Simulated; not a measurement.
# Se3S2: a trial structure relaxed, part 2 of 2

Where does Se3S2 go from the start given, Ga3Ni2 type (P-3m1, No. 164)?

DFT PBE, scalar-relativistic, plane waves, PAW.

**4. Relaxing cell and atoms**

File input.yaml:

```yaml
crystal:
  lattice:
    - [4.9153018989, 0.0, 0.0]
    - [-2.4576509495, 4.2567763118, 0.0]
    - [0.0, 0.0, 5.1232647862]
  atoms:
    - { symbol: Se, position: [0.0, 0.0, 0.0] }
    - { symbol: Se, position: [0.3333333333, 0.6666666667, 0.5] }
    - { symbol: Se, position: [0.6666666667, 0.3333333333, 0.5] }
    - { symbol: S, position: [0.3333333333, 0.6666666667, 0.0] }
    - { symbol: S, position: [0.6666666667, 0.3333333333, 0.0] }
basis:
  ecutwfc: 420
kpoints:
  mp_grid: { grid: [12, 12, 8] }
hamiltonian:
  xc: pbe
scf:
  occupations: { method: gaussian, width: 0.1 }
output:
  forces: true
  stress: true
  eigenvalues: true
relax:
  adjacent_minimum: "off"
  f_tol: 0.01
  max_steps: 80
  cell: { stress_tol: 0.05 }
```

Run with:

```console
$ dft run input.yaml --threads 1 --pin off --max-ram 2560MiB --backend cpu --events-out ev --progress --plain --runs-dir out
```

What it wrote:

```text
Warning: RAYON_NUM_THREADS=1 ignored (pool sized by the plan → 1); use --threads N
Engine: dft, aarch64-unknown-linux-gnu
Pseudopotentials: kind: paw
Pseudopotential: Se, paw, valence charge 16, recommended cutoff 420 eV (normal), Se.paw
Pseudopotential: S, paw, valence charge 6, recommended cutoff 420 eV (normal), S.paw
Functional definition: PBE
  parameter kappa = 0.804
  parameter beta = 0.06672455060314922
  exchange = pbe_x(kappa = kappa, mu = beta*pi^2/3)
  correlation = pbe_c(beta = beta)
Crystal: 5 atoms, lattice volume = 107.196 Å³
Basis set: ecut = 420 eV, 2099 PW (Γ), exchange–correlation on 72×72×72 points (8 copies of the dense FFT grid, shifted against one another)
Bands: 36, of which v1, the nominal top of the filled ones, is band 30 counted from 1 (29 counted from 0)
Symmetry: 24 space group operations
Space group: P6/mmm (ITA 191), of the structure as read, at distance tolerance 4.8e-5 Å
k-points: 95 of 1152
Non-local potential: Se, projectors of the file, l = 0: 2, l = 1: 2, l = 2: 3, l = 3: 1
Non-local potential: S, projectors of the file, l = 0: 2, l = 1: 2, l = 2: 2
PAW form: soft (Blöchl's): semilocal exchange-correlation on the pseudo side does not see the compensation charge
PAW one-centre angular grid: Se, 590 points (default); XC on 64 Gauss nodes
PAW one-centre angular grid: S, 110 points (default); XC on 64 Gauss nodes
Initial density: superposition of atomic densities (neutral atoms: chi_scale 0, normalization atom), corrected by the library's trained network
Initial wavefunctions: pseudopotential atomic-orbital guess
Functional: x = pbe(κ = 0.804, μ = 0.2195149727645171), c = pbe(β = 0.06672455060314922)
SCF iter   1: F=—  HF=-18208.426210 eV  |F-HF|=—  |Δ(HF+E_count)|=         —  Δρ=5.66e-3  dr2=7.92e-2  ethr=1.77e-3  ⟨swp⟩=6.1  Hψ=12837  notcnv=0
preconditioner: auto → LDOS  [metal: Δε(μ)=0.028 eV  Ē_g=8.803 eV  σ=0.100 eV  W_gap=0.15  n_scr=22 (ndim 8)  ℏωp=19.6 eV  f_vac=0.031  D(μ)=5.39/eV (n_scr^D=58)  β→1.0]
SCF iter   2: F=—  HF=-18208.412421 eV  |F-HF|=—  |Δ(HF+E_count)|=   1.38e-2  Δρ=1.84e-3  dr2=5.69e-3  ethr=1.32e-4  ⟨swp⟩=2.0  Hψ=5242  notcnv=0  defer=20
SCF iter   3: F=—  HF=-18208.412183 eV  |F-HF|=—  |Δ(HF+E_count)|=   2.37e-4  Δρ=8.24e-4  dr2=2.26e-3  ethr=9.48e-6  ⟨swp⟩=2.3  Hψ=4864  notcnv=0  defer=20
SCF iter   4: F=—  HF=-18208.411877 eV  |F-HF|=—  |Δ(HF+E_count)|=   3.07e-4  Δρ=1.72e-4  dr2=6.59e-5  ethr=3.77e-6  ⟨swp⟩=2.1  Hψ=5364  notcnv=0  defer=20
SCF iter   5: F=—  HF=-18208.411815 eV  |F-HF|=—  |Δ(HF+E_count)|=   6.14e-5  Δρ=4.88e-5  dr2=3.03e-6  ethr=1.10e-7  ⟨swp⟩=2.0  Hψ=6212  notcnv=0  defer=20
SCF iter   6: F=—  HF=-18208.411848 eV  |F-HF|=—  |Δ(HF+E_count)|=   3.28e-5  Δρ=1.22e-5  dr2=1.73e-7  ethr=5.04e-9  ⟨swp⟩=2.0  Hψ=5211  notcnv=0  defer=20
SCF iter   7: F=-18208.411848 eV  HF=-18208.411848 eV  |F-HF|=1.65e-8  |Δ(HF+E_count)|=   3.35e-8  Δρ=4.16e-6  dr2=1.93e-8  ethr=1.67e-10  ⟨swp⟩=6.9  Hψ=14385  notcnv=0
SCF 1 converged in 7 iterations: F = -18208.411848 eV  dr2 = 1.93e-8
relax step   1: F+E_penalty+E_count = -18208.41184801 eV  Δ(F+E_penalty+E_count) = +0.000e0 eV  max|allowed force component| = 1.258e-16 eV/Å  Δτ_max = 0.0000 Å  P = -0.412 GPa  Ω = 107.196 Å³  (7 SCF iters, dr2 threshold 1.00e-7 eV, accepted)
Crystal: 5 atoms, lattice volume = 106.022 Å³
Initial density: handed on by an earlier stage of this run
Initial wavefunctions: those handed on with the density
iter 1 solved again at ethr=6.84e-7 eV; its pass at ethr=3.10e-3 eV (dr2=4.10e-4 eV) is discarded
SCF iter   1: F=—  HF=-18208.414383 eV  |F-HF|=—  |Δ(HF+E_count)|=         —  Δρ=4.16e-4  dr2=2.06e-4  ethr=6.84e-7  ⟨swp⟩=2.8  Hψ=15613  notcnv=0
preconditioner: auto → LDOS  [metal: Δε(μ)=0.013 eV  Ē_g=8.854 eV  σ=0.100 eV  W_gap=0.07  n_scr=22 (ndim 8)  ℏωp=19.8 eV  f_vac=0.029  D(μ)=5.08/eV (n_scr^D=52)  β→1.0]
SCF iter   2: F=—  HF=-18208.414380 eV  |F-HF|=—  |Δ(HF+E_count)|=   3.55e-6  Δρ=1.36e-4  dr2=1.96e-5  ethr=3.43e-7  ⟨swp⟩=2.0  Hψ=4925  notcnv=0
SCF iter   3: F=—  HF=-18208.414376 eV  |F-HF|=—  |Δ(HF+E_count)|=   3.74e-6  Δρ=4.19e-5  dr2=4.36e-6  ethr=3.27e-8  ⟨swp⟩=2.0  Hψ=6287  notcnv=0
SCF iter   4: F=—  HF=-18208.414375 eV  |F-HF|=—  |Δ(HF+E_count)|=   1.05e-6  Δρ=2.05e-5  dr2=8.14e-7  ethr=7.27e-9  ⟨swp⟩=2.0  Hψ=6261  notcnv=0
SCF iter   5: F=-18208.414375 eV  HF=-18208.414375 eV  |F-HF|=2.57e-8  |Δ(HF+E_count)|=   8.64e-8  Δρ=4.18e-6  dr2=4.17e-8  ethr=8.33e-10  ⟨swp⟩=4.1  Hψ=11709  notcnv=0
SCF 2 converged in 5 iterations: F = -18208.414375 eV  dr2 = 4.17e-8
relax step   2: F+E_penalty+E_count = -18208.41437498 eV  Δ(F+E_penalty+E_count) = -2.527e-3 eV  max|allowed force component| = 1.110e-16 eV/Å  Δτ_max = 0.0000 Å  P = +0.263 GPa  Ω = 106.022 Å³  energy of the carried Pulay correction = +6.644e-5 eV  (5 SCF iters, dr2 threshold 5.00e-7 eV, accepted)
Crystal: 5 atoms, lattice volume = 106.067 Å³
iter 1 solved again at ethr=2.42e-7 eV; its pass at ethr=3.10e-3 eV (dr2=1.45e-4 eV) is discarded
SCF iter   1: F=—  HF=-18208.415440 eV  |F-HF|=—  |Δ(HF+E_count)|=         —  Δρ=2.08e-4  dr2=8.23e-5  ethr=2.42e-7  ⟨swp⟩=2.3  Hψ=15094  notcnv=0
preconditioner: auto → LDOS  [metal: Δε(μ)=0.016 eV  Ē_g=8.845 eV  σ=0.100 eV  W_gap=0.09  n_scr=22 (ndim 8)  ℏωp=19.7 eV  f_vac=0.028  D(μ)=4.94/eV (n_scr^D=52)  β→1.0]
SCF iter   2: F=—  HF=-18208.415464 eV  |F-HF|=—  |Δ(HF+E_count)|=   2.40e-5  Δρ=5.69e-5  dr2=4.14e-6  ethr=1.37e-7  ⟨swp⟩=2.3  Hψ=4376  notcnv=0
SCF iter   3: F=-18208.415463 eV  HF=-18208.415463 eV  |F-HF|=3.81e-7  |Δ(HF+E_count)|=   6.21e-7  Δρ=1.26e-5  dr2=4.39e-7  ethr=8.33e-10  ⟨swp⟩=5.9  Hψ=14987  notcnv=0
SCF 3 converged in 3 iterations: F = -18208.415463 eV  dr2 = 4.39e-7
relax step   3: F+E_penalty+E_count = -18208.41546293 eV  Δ(F+E_penalty+E_count) = -1.088e-3 eV  max|allowed force component| = 6.569e-17 eV/Å  Δτ_max = 0.0000 Å  P = +0.207 GPa  Ω = 106.067 Å³  energy of the carried Pulay correction = +6.509e-5 eV  (3 SCF iters, dr2 threshold 5.00e-7 eV, accepted)
Crystal: 5 atoms, lattice volume = 106.348 Å³
Basis set: ecut = 420 eV, 2123 PW (Γ), exchange–correlation on 72×72×72 points (8 copies of the dense FFT grid, shifted against one another)
iter 1 solved again at ethr=4.83e-7 eV; its pass at ethr=3.10e-3 eV (dr2=2.90e-4 eV) is discarded
SCF iter   1: F=—  HF=-18208.415946 eV  |F-HF|=—  |Δ(HF+E_count)|=         —  Δρ=2.90e-4  dr2=1.90e-4  ethr=4.83e-7  ⟨swp⟩=2.8  Hψ=15694  notcnv=0
preconditioner: auto → LDOS  [metal: Δε(μ)=0.014 eV  Ē_g=8.822 eV  σ=0.100 eV  W_gap=0.08  n_scr=22 (ndim 8)  ℏωp=19.7 eV  f_vac=0.028  D(μ)=4.79/eV (n_scr^D=52)  β→1.0]
SCF iter   2: F=—  HF=-18208.415956 eV  |F-HF|=—  |Δ(HF+E_count)|=   9.64e-6  Δρ=6.74e-5  dr2=5.90e-6  ethr=3.16e-7  ⟨swp⟩=1.9  Hψ=4152  notcnv=0
SCF iter   3: F=-18208.415955 eV  HF=-18208.415955 eV  |F-HF|=4.79e-7  |Δ(HF+E_count)|=   7.75e-7  Δρ=1.33e-5  dr2=2.43e-7  ethr=8.33e-10  ⟨swp⟩=6.5  Hψ=15561  notcnv=0
SCF 4 converged in 3 iterations: F = -18208.415955 eV  dr2 = 2.43e-7
relax step   4: F+E_penalty+E_count = -18208.41595475 eV  Δ(F+E_penalty+E_count) = -4.918e-4 eV  max|allowed force component| = 8.882e-17 eV/Å  Δτ_max = 0.0000 Å  P = -0.009 GPa  Ω = 106.348 Å³  energy of the carried Pulay correction = +5.121e-5 eV  (3 SCF iters, dr2 threshold 5.00e-7 eV, accepted)
Crystal: 5 atoms, lattice volume = 106.350 Å³
iter 1 solved again at ethr=2.30e-8 eV; its pass at ethr=3.10e-3 eV (dr2=1.38e-5 eV) is discarded
SCF iter   1: F=—  HF=-18208.416011 eV  |F-HF|=—  |Δ(HF+E_count)|=         —  Δρ=6.06e-5  dr2=8.52e-6  ethr=2.30e-8  ⟨swp⟩=3.1  Hψ=16418  notcnv=0
preconditioner: auto → LDOS  [metal: Δε(μ)=0.015 eV  Ē_g=8.824 eV  σ=0.100 eV  W_gap=0.09  n_scr=22 (ndim 8)  ℏωp=19.7 eV  f_vac=0.028  D(μ)=4.82/eV (n_scr^D=52)  β→1.0]
SCF iter   2: F=—  HF=-18208.416040 eV  |F-HF|=—  |Δ(HF+E_count)|=   2.96e-5  Δρ=1.32e-5  dr2=2.63e-7  ethr=1.42e-8  ⟨swp⟩=2.6  Hψ=6444  notcnv=0
SCF iter   3: F=—  HF=-18208.416040 eV  |F-HF|=—  |Δ(HF+E_count)|=   1.02e-7  Δρ=4.35e-6  dr2=5.79e-8  ethr=8.78e-11  ⟨swp⟩=5.1  Hψ=14427  notcnv=0
SCF iter   4: F=-18208.416040 eV  HF=-18208.416040 eV  |F-HF|=3.78e-9  |Δ(HF+E_count)|=   2.41e-8  Δρ=1.35e-6  dr2=4.14e-9  ethr=8.78e-11  ⟨swp⟩=4.0  Hψ=11385  notcnv=0
SCF 5 converged in 4 iterations: F = -18208.416040 eV  dr2 = 4.14e-9
relax step   5: F+E_penalty+E_count = -18208.41604032 eV  Δ(F+E_penalty+E_count) = -8.558e-5 eV  max|allowed force component| = 1.268e-16 eV/Å  Δτ_max = 0.0000 Å  P = +0.002 GPa  Ω = 106.350 Å³  energy of the carried Pulay correction = +5.065e-5 eV  (4 SCF iters, dr2 threshold 5.27e-8 eV, accepted)
Initial wavefunctions: pseudopotential atomic-orbital guess (no wavefunctions were taken with the density)
iter 1 solved again at ethr=8.44e-8 eV; its pass at ethr=3.10e-3 eV (dr2=5.06e-5 eV) is discarded
SCF iter   1: F=—  HF=-18208.415322 eV  |F-HF|=—  |Δ(HF+E_count)|=         —  Δρ=1.97e-4  dr2=8.88e-7  ethr=8.44e-8  ⟨swp⟩=3.0  Hψ=22091  notcnv=0
preconditioner: auto → LDOS  [metal: Δε(μ)=0.015 eV  Ē_g=8.825 eV  σ=0.100 eV  W_gap=0.08  n_scr=22 (ndim 8)  ℏωp=19.7 eV  f_vac=0.028  D(μ)=4.82/eV (n_scr^D=52)  β→1.0]
SCF iter   2: F=—  HF=-18208.415989 eV  |F-HF|=—  |Δ(HF+E_count)|=   6.67e-4  Δρ=2.69e-6  dr2=1.45e-8  ethr=1.48e-9  ⟨swp⟩=2.0  Hψ=4856  notcnv=0
SCF iter   3: F=—  HF=-18208.415989 eV  |F-HF|=—  |Δ(HF+E_count)|=  2.76e-10  Δρ=1.33e-6  dr2=3.08e-9  ethr=2.42e-11  ⟨swp⟩=2.0  Hψ=6319  notcnv=0
SCF iter   4: F=—  HF=-18208.415989 eV  |F-HF|=—  |Δ(HF+E_count)|=   3.49e-9  Δρ=4.40e-7  dr2=3.83e-10  ethr=5.14e-12  ⟨swp⟩=2.0  Hψ=6292  notcnv=0
SCF iter   5: F=—  HF=-18208.415989 eV  |F-HF|=—  |Δ(HF+E_count)|=  1.31e-10  Δρ=1.54e-7  dr2=5.80e-11  ethr=1.00e-12  ⟨swp⟩=4.4  Hψ=12881  notcnv=0
SCF iter   6: F=-18208.415989 eV  HF=-18208.415989 eV  |F-HF|=7.28e-12  |Δ(HF+E_count)|=  3.64e-12  Δρ=2.67e-8  dr2=1.30e-12  ethr=1.00e-12  ⟨swp⟩=4.0  Hψ=11488  notcnv=0
SCF 6 converged in 6 iterations: F = -18208.415989 eV  dr2 = 1.30e-12
relax step   6: F+E_penalty+E_count = -18208.41598883 eV  Δ(F+E_penalty+E_count) = +5.149e-5 eV  max|allowed force component| = 9.344e-17 eV/Å  Δτ_max = 0.0000 Å  P = +0.003 GPa  Ω = 106.350 Å³  stress off target by 7.71e-3 GPa  SCF on the basis re-selected at this cell (its energy is not comparable with the rows above)  (6 SCF iters)
basis re-selected at this cell: Δ(F+E_penalty+E_count) = +5.149e-5 eV, ΔP = +0.000 GPa vs the last step (what re-selecting the basis moved, of the pressure what is left beyond the Pulay correction that the steps carried, after the strain that the cell walked since its last selection, with what the two solves' SCF thresholds leave and, on support functions, any second-order correction that the steps lacked; it is no measure of the basis error at this ecutwfc). This SCF's stress stands 7.71e-3 GPa from its target on what of the cell is left free (relax.cell.stress_tol is 5.00e-2 GPa) and its largest allowed force component is 9.34e-17 eV/Å (relax.f_tol is 1.00e-2 eV/Å): within both
SCF converged after 6 iterations
Free energy (F): -18208.415989 eV
Harris-Foulkes:  -18208.415989 eV  (|F-HF|=7.28e-12)
Internal energy: -18208.391895 eV  (E = F + TS)
E sigma→0 (E₀):  -18208.403942 eV
Entropy (-TS):   -0.024094 eV (-4.819 meV/atom)
Fermi energy:    8.540261 eV
--- Per-component energies (eV) ---
  E_band       = -1138.460116
  E_kinetic    = 557.305589
  E_local      = -7452.990412  (includes V_loc(G=0)·N_el)
  E_nonlocal   = -1722.784050
  E_hartree    = 3651.370202
  E_xc         = -501.821942
  E_vxc        = -462.886922  (∫ρ·V_xc dr)
  E_paw        = -6937.417141  (= ΣΔE_a)
  E_vpaw       = 640.157011  (= ΣTr[D̂ρ^β])
  E_aug_tail   = -0.001812  (compensation charges beyond the density's cutoff)
  E_ewald      = -5802.052329
  E_smearing   = -0.024094  (= −TS)
  E_closure    = 0.000000  (closes the sum)
  Σ components = -18208.415989   (vs F -18208.415989, Δ=0.00e0)
--- Forces (eV/Å), atoms counted from 1 ---
  atom   1  Se     0.00000000     0.00000000     0.00000000
  atom   2  Se    -0.00000000     0.00000000    -0.00000000
  atom   3  Se     0.00000000    -0.00000000     0.00000000
  atom   4  S      0.00000000    -0.00000000     0.00000000
  atom   5  S     -0.00000000     0.00000000    -0.00000000
  max |Σ_I F_I| component: 4.16e-17 eV/Å
--- Stress (GPa, compression-positive) ---
        0.007708      -0.000000      -0.000000
        0.000000       0.007708      -0.000000
        0.000000      -0.000000      -0.007678
  P = ⅓ Tr σ = 0.0026 GPa (0.026 kbar)
--- Band table (eV; the first three rows and the last of 95) ---
  k-point 0: bands = ["-40.1275", "-40.1175", "-40.1150", "-40.1150", "-40.1105", "-40.1105", "-40.0846", "-40.0846", "-40.0752", "-40.0752", "-39.8366", "-39.8366", "-39.6084", "-39.6084", "-39.5306", "-7.6796", "-4.9383", "-4.3586", "-2.3643", "-1.2130", "1.2598", "3.0992", "3.0992", "3.8050", "4.0151", "4.0151", "5.5953", "5.5953", "7.6713", "8.6330", "8.6330", "11.6600", "11.6600", "11.7874", "13.4473", "13.8188"]
  k-point 1: bands = ["-40.1275", "-40.1175", "-40.1150", "-40.1150", "-40.1105", "-40.1105", "-40.0846", "-40.0846", "-40.0752", "-40.0752", "-39.8366", "-39.8366", "-39.6084", "-39.6084", "-39.5306", "-7.6118", "-5.0954", "-4.2853", "-2.4280", "-1.4512", "1.6382", "3.1644", "3.1644", "4.0381", "4.0381", "4.1885", "5.4519", "5.4519", "7.5959", "8.5311", "8.5311", "11.0354", "11.6538", "11.6538", "12.8483", "14.1224"]
  k-point 2: bands = ["-40.1275", "-40.1175", "-40.1150", "-40.1150", "-40.1105", "-40.1105", "-40.0846", "-40.0846", "-40.0752", "-40.0752", "-39.8366", "-39.8366", "-39.6084", "-39.6084", "-39.5306", "-7.4129", "-5.4993", "-4.0668", "-2.5333", "-2.0038", "2.6158", "3.3557", "3.3557", "4.0962", "4.0962", "5.0846", "5.0846", "5.1727", "7.3971", "8.2959", "8.2959", "9.4797", "11.4611", "11.6451", "11.6451", "14.9689"]
  k-point 94: bands = ["-40.1232", "-40.1232", "-40.1155", "-40.1128", "-40.1128", "-40.1101", "-40.0895", "-40.0791", "-40.0791", "-40.0702", "-39.8366", "-39.8366", "-39.6084", "-39.6084", "-39.5305", "-5.0530", "-5.0530", "-4.9384", "-4.9384", "-4.4557", "3.0107", "4.5120", "4.5120", "4.5378", "6.4018", "6.4018", "6.9245", "6.9245", "7.0847", "7.0847", "7.2635", "9.1231", "10.0524", "10.0524", "10.6352", "15.1357"]
--- Relaxed structure (5 steps of the walk, 5 accepted, 1 SCFs on fresh bases) ---
  F+E_penalty+E_count = -18208.41598883 eV   max|allowed force component| = 9.344e-17 eV/Å   (the final SCF, on the basis selected at the relaxed cell)
  cell:  # Å, volume = 106.3498 Å³
    - [4.878701170425074, 2.8652463693057644e-11, 5.231112354043309e-34]
    - [-2.4393505852373507, 4.2250791510466605, 1.0903363242819551e-33]
    - [2.856038404664502e-34, 1.6270764244755346e-33, 5.159381866943624]
  atoms:
    - { symbol: Se, position: [-2.4024049944547537e-34, -1.1216707129330556e-34, 1.1811084738724053e-34] }
    - { symbol: Se, position: [0.33333333333333337, 0.6666666666666669, 0.5] }
    - { symbol: Se, position: [0.6666666666666667, 0.3333333333333334, 0.5] }
    - { symbol: S, position: [0.33333333333333337, 0.6666666666666669, 2.686006112878082e-35] }
    - { symbol: S, position: [0.6666666666666667, 0.3333333333333334, -7.181854157850344e-35] }
```

Wall time 88 s (1 thread of Arm Neoverse V2, shared host); peak memory 0.54 GiB.

Step by step:

| step | E - E(step 1) (eV/cell) | largest force component (eV/Å) | pressure (GPa) | volume (Å³) |
| --- | --- | --- | --- | --- |
| 1 | 0.0000 | 0.0000 | -0.41 | 107.20 |
| 2 | -0.0025 | 0.0000 | 0.26 | 106.02 |
| 3 | -0.0036 | 0.0000 | 0.21 | 106.07 |
| 4 | -0.0041 | 0.0000 | -0.01 | 106.35 |
| 5 | -0.0042 | 0.0000 | 0.00 | 106.35 |
| 6 | -0.0041 | 0.0000 | 0.00 | 106.35 |

Step 1 is the start. Step 6 repeats the geometry before it on a plane-wave basis chosen anew for that cell, so its energy need not be comparable with the rows above.

|  | before | after | change |
| --- | --- | --- | --- |
| a (Å) | 4.915 | 4.879 | -0.7 % |
| b (Å) | 4.915 | 4.879 | -0.7 % |
| c (Å) | 5.123 | 5.159 | +0.7 % |
| volume (Å³/atom) | 21.44 | 21.27 | -0.8 % |
| shortest distance (Å) | 2.562 | 2.580 | +0.7 % |
| space group (0.01 Å) | P6/mmm | P6/mmm | same |

The run keeps the 24 symmetry operations of the start, so it could not have lowered the symmetry.

**5. Changed: ecutwfc 36.7 Ry, accuracy medium**

File input.yaml:

```yaml
crystal:
  lattice:
    - [4.8787011704, 0.0, 0.0]
    - [-2.4393505852, 4.225079151, 0.0]
    - [0.0, 0.0, 5.1593818669]
  atoms:
    - { symbol: Se, position: [0.0, 0.0, 0.0] }
    - { symbol: Se, position: [0.3333333333, 0.6666666667, 0.5] }
    - { symbol: Se, position: [0.6666666667, 0.3333333333, 0.5] }
    - { symbol: S, position: [0.3333333333, 0.6666666667, 0.0] }
    - { symbol: S, position: [0.6666666667, 0.3333333333, 0.0] }
basis:
  ecutwfc: "36.7 Ry"
kpoints:
  mp_grid: { grid: [12, 12, 8] }
hamiltonian:
  xc: pbe
scf:
  occupations: { method: gaussian, width: 0.1 }
output:
  forces: true
  eigenvalues: true
  stress: true
accuracy: medium
```

Run with:

```console
$ dft run input.yaml --threads 1 --pin off --max-ram 2560MiB --backend cpu --events-out ev --progress --plain --runs-dir out
```

What it wrote (excerpt; [...] marks lines left out):

```text
Warning: RAYON_NUM_THREADS=1 ignored (pool sized by the plan → 1); use --threads N
[...]
Pseudopotentials: kind: paw
Pseudopotential: Se, paw, valence charge 16, recommended cutoff 420 eV (normal), Se.paw
Pseudopotential: S, paw, valence charge 6, recommended cutoff 420 eV (normal), S.paw
Functional definition: PBE
[...]
Crystal: 5 atoms, lattice volume = 106.350 Å³
Basis set: ecut = 499.3289376138798 eV, 2653 PW (Γ), exchange–correlation on 72×72×80 points (8 copies of the dense FFT grid, shifted against one another)
Bands: 36, of which v1, the nominal top of the filled ones, is band 30 counted from 1 (29 counted from 0)
Symmetry: 24 space group operations
Space group: P6/mmm (ITA 191), of the structure as read, at distance tolerance 4.7e-5 Å
k-points: 95 of 1152
[...]
SCF iter   1: F=—  HF=-18208.431761 eV  |F-HF|=—  |Δ(HF+E_count)|=         —  Δρ=5.77e-3  dr2=8.53e-2  ethr=1.77e-3  ⟨swp⟩=6.1  Hψ=12926  notcnv=0
[...]
SCF iter   7: F=-18208.417360 eV  HF=-18208.417360 eV  |F-HF|=1.52e-8  |Δ(HF+E_count)|=   1.41e-8  Δρ=4.01e-6  dr2=1.94e-8  ethr=1.67e-10  ⟨swp⟩=6.8  Hψ=14541  notcnv=0
[...]
SCF converged after 7 iterations
Free energy (F): -18208.417360 eV
[...]
E sigma→0 (E₀):  -18208.405313 eV
Entropy (-TS):   -0.024093 eV (-4.819 meV/atom)
Fermi energy:    8.540125 eV
[...]
--- Forces (eV/Å), atoms counted from 1 ---
  atom   1  Se     0.00000000     0.00000000     0.00000000
  atom   2  Se     0.00000000     0.00000000     0.00000000
  atom   3  Se    -0.00000000    -0.00000000     0.00000000
  atom   4  S     -0.00000000    -0.00000000     0.00000000
  atom   5  S     -0.00000000     0.00000000     0.00000000
[...]
--- Stress (GPa, compression-positive) ---
        0.004234      -0.000000       0.000000
       -0.000000       0.004234       0.000000
        0.000000       0.000000      -0.009259
  P = ⅓ Tr σ = -0.0003 GPa (-0.003 kbar)
--- Band table (eV; the first three rows and the last of 95) ---
[...]
```

Run time: 19 s. Hardware: 1 thread of Arm Neoverse V2, shared host; peak memory 0.58 GiB.

```tsv
run	ending	energy change	pressure (GPa)	gap (eV)	force (eV/Å)	cycles	time
step 4	converged	0	0.0	0.00	0.00	-	88 s
variant	converged	-0.3 meV/atom	0.0	0.00	0.00	7	19 s
```

Changing the cutoff and accuracy level leaves the energy as it was (-0.3 meV/atom).

**6. Results**

This closing draws on all 2 parts. Changes of volume or cell count from the first structure of part 1.

Formation energies count from the elements, computed with the same settings in runs not shown here.

```
                          quantity                                                                       value
                              cell  a = 4.879 Å, b = 4.879 Å, c = 5.159 Å, α = 90.00°, β = 90.00°, γ = 120.00°
                       space group                                                            P6/mmm (No. 191)
                            volume                                                               21.27 Å³/atom
                   gap on the mesh                                                                none (metal)
formation energy from the elements                                                              +0.591 eV/atom
```

**Reading.** The structure ended in another space group than at the start: P-3m1 to P6/mmm. The formation energy of +0.59 eV/atom is positive, so the elements lie lower than this structure; another structure of the compound can lie lower. The final runs have no spin polarisation, so no magnetic state was tried and one may lie lower.
